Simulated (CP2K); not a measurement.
# C4H12Ge (SMILES CC(C)C[GeH3]): PM6

What is the vertical singlet–triplet gap of C4H12Ge at PM6? 

The calculation is run with CP2K 2026.2.

7 further runs of the same task are left out: 4 that didn't finish, 3 set aside as unsound or not needed.

### 1 The molecule

C4H12Ge has 17 atoms, charge 0, and is taken as a singlet. As SMILES, `CC(C)C[GeH3]`. Geometry: relaxed at PBE0-D4/def2-TZVP. This is one conformer, not always the lowest.

Bond lengths: C1–C2 1.522 Å, C2–C3 1.523 Å, C2–C4 1.528 Å, C4–Ge5 1.962 Å, C1–H6 1.093 Å, C1–H7 1.093 Å, C1–H8 1.095 Å, C2–H9 1.098 Å, C3–H10 1.095 Å, C3–H11 1.093 Å, C3–H12 1.093 Å, C4–H13 1.094 Å, C4–H14 1.096 Å, Ge5–H15 1.540 Å, Ge5–H16 1.540 Å, Ge5–H17 1.542 Å. Some angles: C1–C2–C3 110.6°, C1–C2–C4 112.0°, C3–C2–C4 110.5°, C2–C4–Ge5 115.3°, C1–C2–H9 107.9°, C3–C2–H9 107.8°, C4–C2–H9 108.0°, C2–C1–H6 112.1°, C2–C1–H7 111.0°, C2–C1–H8 110.6°.

### 2 The energy at PM6

qs.inp reads:

```
&GLOBAL
 PROJECT_NAME qs
 RUN_TYPE ENERGY
 PRINT_LEVEL MEDIUM
&END GLOBAL

&FORCE_EVAL
 METHOD QUICKSTEP
 &DFT
  &QS
   METHOD PM6
   EPS_DEFAULT 1.0E-10
   &SE
    &COULOMB
     CUTOFF [angstrom] 50
     RC_RANGE [angstrom] 0
    &END COULOMB
    &EXCHANGE
     CUTOFF [angstrom] 50
     RC_RANGE [angstrom] 0
    &END EXCHANGE
   &END SE
  &END QS
  ! no periodic images
  &POISSON
   PERIODIC NONE
   POISSON_SOLVER ANALYTIC
  &END POISSON
  ! self-consistent field
  &SCF
   SCF_GUESS ATOMIC
   EPS_SCF 1.0E-06
   MAX_SCF 40
   &OT
    MINIMIZER DIIS
    PRECONDITIONER FULL_ALL
   &END OT
   &OUTER_SCF
    EPS_SCF 1.0E-06
    MAX_SCF 8
   &END OUTER_SCF
  &END SCF
  ! extra output
  &PRINT
   &MOMENTS
    PERIODIC F
    REFERENCE COM
    MAX_MOMENT 1
   &END MOMENTS
   &MO_CUBES
    NLUMO 1
    NHOMO -1
    WRITE_CUBE F
   &END MO_CUBES
   &HIRSHFELD OFF
   &END HIRSHFELD
  &END PRINT
 &END DFT
 &SUBSYS
  &CELL
   ABC 11.9 13 13.6
   PERIODIC NONE
  &END CELL
  &COORD
   UNIT bohr
   C     -2.0131252     0.0321820     2.1777204
   C      0.6434140    -0.2311513     1.1078708
   C      1.9377252    -2.5683835     2.1785708
   C      0.6424124    -0.3112379    -1.7776087
   Ge    -0.6762196     2.7252685    -3.4490714
   H     -2.9341400     1.7712403     1.5505770
   H     -1.9826251     0.0504368     4.2423218
   H     -3.1997599    -1.5536572     1.5794898
   H      1.7379433     1.4284062     1.7018307
   H      0.9060481    -4.2801163     1.6444964
   H      3.8685528    -2.7508554     1.4686007
   H      2.0205519    -2.5017895     4.2420005
   H      2.5687614    -0.5870245    -2.4779979
   H     -0.4598649    -1.9340213    -2.4412049
   H      0.0772709     2.7159711    -6.2598879
   H     -3.5770437     2.8891456    -3.2932446
   H      0.4401172     5.1055865    -2.1944823
  &END COORD
  &TOPOLOGY
   &CENTER_COORDINATES
   &END CENTER_COORDINATES
  &END TOPOLOGY
 &END SUBSYS
&END FORCE_EVAL
```

Command:

```sh
$ OMP_NUM_THREADS=1 cp2k.psmp -i qs.inp -o qs.out
```

The log of the run:

```text
CP2K| version string:                                       CP2K version 2026.2
[...]
 GLOBAL| Method name                                                        CP2K
[...]
 GLOBAL| Run type                                                         ENERGY
[...]
                             - Atoms:                                         17
[...]
                             - Spherical basis functions:                     32
[...]
 Number of electrons:                                                         32
[...]
     1 OT DIIS     0.15E+00    0.0     0.30974009       -19.6161956114 -1.96E+01
[...]
     9 OT DIIS     0.15E+00    0.0     0.00000039       -26.9490770965 -2.24E-10
  *** SCF run converged in     9 steps ***
  Core-core repulsion energy [eV]:                           2555.82076204166651
  Core Hamiltonian energy [eV]:                             -1144.11063175038998
  Two-electron integral energy [eV]:                        -4290.06362348766925
  Electronic energy [eV]:                                   -3289.14244349422461
  Total energy [eV]:                                         -733.32168145255787
  Atomic reference energy [eV]:                               733.07774332815052
  Heat of formation [kcal/mol]:                                -5.62534723161455
[...]
 SE_DIPOLE| Moment [Debye]          0.04740737       0.07042309      -0.01085072
 SE_DIPOLE| Derivative [a.u.]       0.00000000       0.00000000       0.00000000
 *** WARNING in qs_scf_post_se.F:140 :: Printing of MO cube files not ***
 *** implemented for Semi-Empirical method.                           ***
 ENERGY| Total FORCE_EVAL ( QS ) energy [hartree]            -26.949077096491429
[...]
```

It took 2.1 s on 1 thread of Intel Xeon at 2.70GHz, shared host; peak memory 0.19 GiB.

### 3 The triplet

molecule.inp reads:

```
&GLOBAL
  PROJECT_NAME molecule
  RUN_TYPE ENERGY
  PRINT_LEVEL MEDIUM
&END
&FORCE_EVAL
  METHOD QS
  &DFT
    CHARGE 0
    MULTIPLICITY 3
    UKS T
    &QS
      METHOD PM6
      EPS_DEFAULT 1.0E-10
      &SE
        &COULOMB
          CUTOFF [angstrom] 50
          RC_RANGE [angstrom] 0
        &END
        &EXCHANGE
          CUTOFF [angstrom] 50
          RC_RANGE [angstrom] 0
        &END
      &END
    &END
    &POISSON
      PERIODIC NONE
      POISSON_SOLVER ANALYTIC
    &END
    &SCF
      SCF_GUESS ATOMIC
      EPS_SCF 1.0E-06
      MAX_SCF 40
      &OT ON
        MINIMIZER DIIS
        PRECONDITIONER FULL_ALL
      &END
      &OUTER_SCF
        EPS_SCF 1.0E-06
        MAX_SCF 8
      &END
    &END
    ! extra output
    &PRINT
      &MOMENTS
        PERIODIC F
        REFERENCE COM
        MAX_MOMENT 1
      &END
      &MO_CUBES
        NLUMO 1
        NHOMO -1
        WRITE_CUBE F
      &END
      &HIRSHFELD OFF
      &END
    &END
  &END
  ! structure
  &SUBSYS
    ! box in angstrom
    &CELL
      ABC [angstrom] 11.9 13 13.6
      PERIODIC NONE
    &END
    &COORD
      UNIT bohr
      C     -2.0131252     0.0321820     2.1777204
      C      0.6434140    -0.2311513     1.1078708
      C      1.9377252    -2.5683835     2.1785708
      C      0.6424124    -0.3112379    -1.7776087
      Ge    -0.6762196     2.7252685    -3.4490714
      H     -2.9341400     1.7712403     1.5505770
      H     -1.9826251     0.0504368     4.2423218
      H     -3.1997599    -1.5536572     1.5794898
      H      1.7379433     1.4284062     1.7018307
      H      0.9060481    -4.2801163     1.6444964
      H      3.8685528    -2.7508554     1.4686007
      H      2.0205519    -2.5017895     4.2420005
      H      2.5687614    -0.5870245    -2.4779979
      H     -0.4598649    -1.9340213    -2.4412049
      H      0.0772709     2.7159711    -6.2598879
      H     -3.5770437     2.8891456    -3.2932446
      H      0.4401172     5.1055865    -2.1944823
    &END
    &TOPOLOGY
      &CENTER_COORDINATES
      &END
    &END
  &END
&END
```

Command:

```sh
$ OMP_NUM_THREADS=1 cp2k.psmp molecule.inp > molecule.out
```

The log of the run:

```text
CP2K| version string:                                       CP2K version 2026.2
[...]
 GLOBAL| Method name                                                        CP2K
[...]
 GLOBAL| Run type                                                         ENERGY
[...]
                             - Atoms:                                         17
[...]
                             - Spherical basis functions:                     32
[...]
 Number of electrons:                                                         17
[...]
     1 OT DIIS     0.15E+00    0.0     0.15733124       -19.7294839347 -1.97E+01
[...]
    11 OT DIIS     0.15E+00    0.0     0.00000096       -26.7732163346 -3.76E-09
  *** SCF run converged in    11 steps ***
  Core-core repulsion energy [eV]:                           2555.82076204166651
  Core Hamiltonian energy [eV]:                             -1140.33579809125422
  Two-electron integral energy [eV]:                        -4288.04246140965734
  Electronic energy [eV]:                                   -3284.35702879608289
  Total energy [eV]:                                         -728.53626675441626
  Atomic reference energy [eV]:                               733.07774332815052
  Heat of formation [kcal/mol]:                               104.72894605370338
[...]
 SE_DIPOLE| Moment [Debye]         -0.23089642       0.59292282      -0.57615802
 SE_DIPOLE| Derivative [a.u.]       0.00000000       0.00000000       0.00000000
 *** WARNING in qs_scf_post_se.F:140 :: Printing of MO cube files not ***
 *** implemented for Semi-Empirical method.                           ***
 ENERGY| Total FORCE_EVAL ( QS ) energy [hartree]            -26.773216334562974
[...]
```

Run time: 2.3 s. Hardware: 1 thread of Intel Xeon at 2.70GHz, shared host; peak memory 0.19 GiB.

### 4 Results

At PM6:

```
                                        quantity           value
                           singlet: total energy    -26.94908 Eh
                          singlet: dipole moment          0.09 D
                      singlet: heat of formation   -5.6 kcal/mol
                           triplet: total energy    -26.77322 Eh
                          triplet: dipole moment          0.86 D
                      triplet: heat of formation  104.7 kcal/mol
vertical energy of the triplet above the singlet        4.785 eV
```

**Reading.** At this shape the triplet lies 4.79 eV (462 kJ/mol) above the singlet.
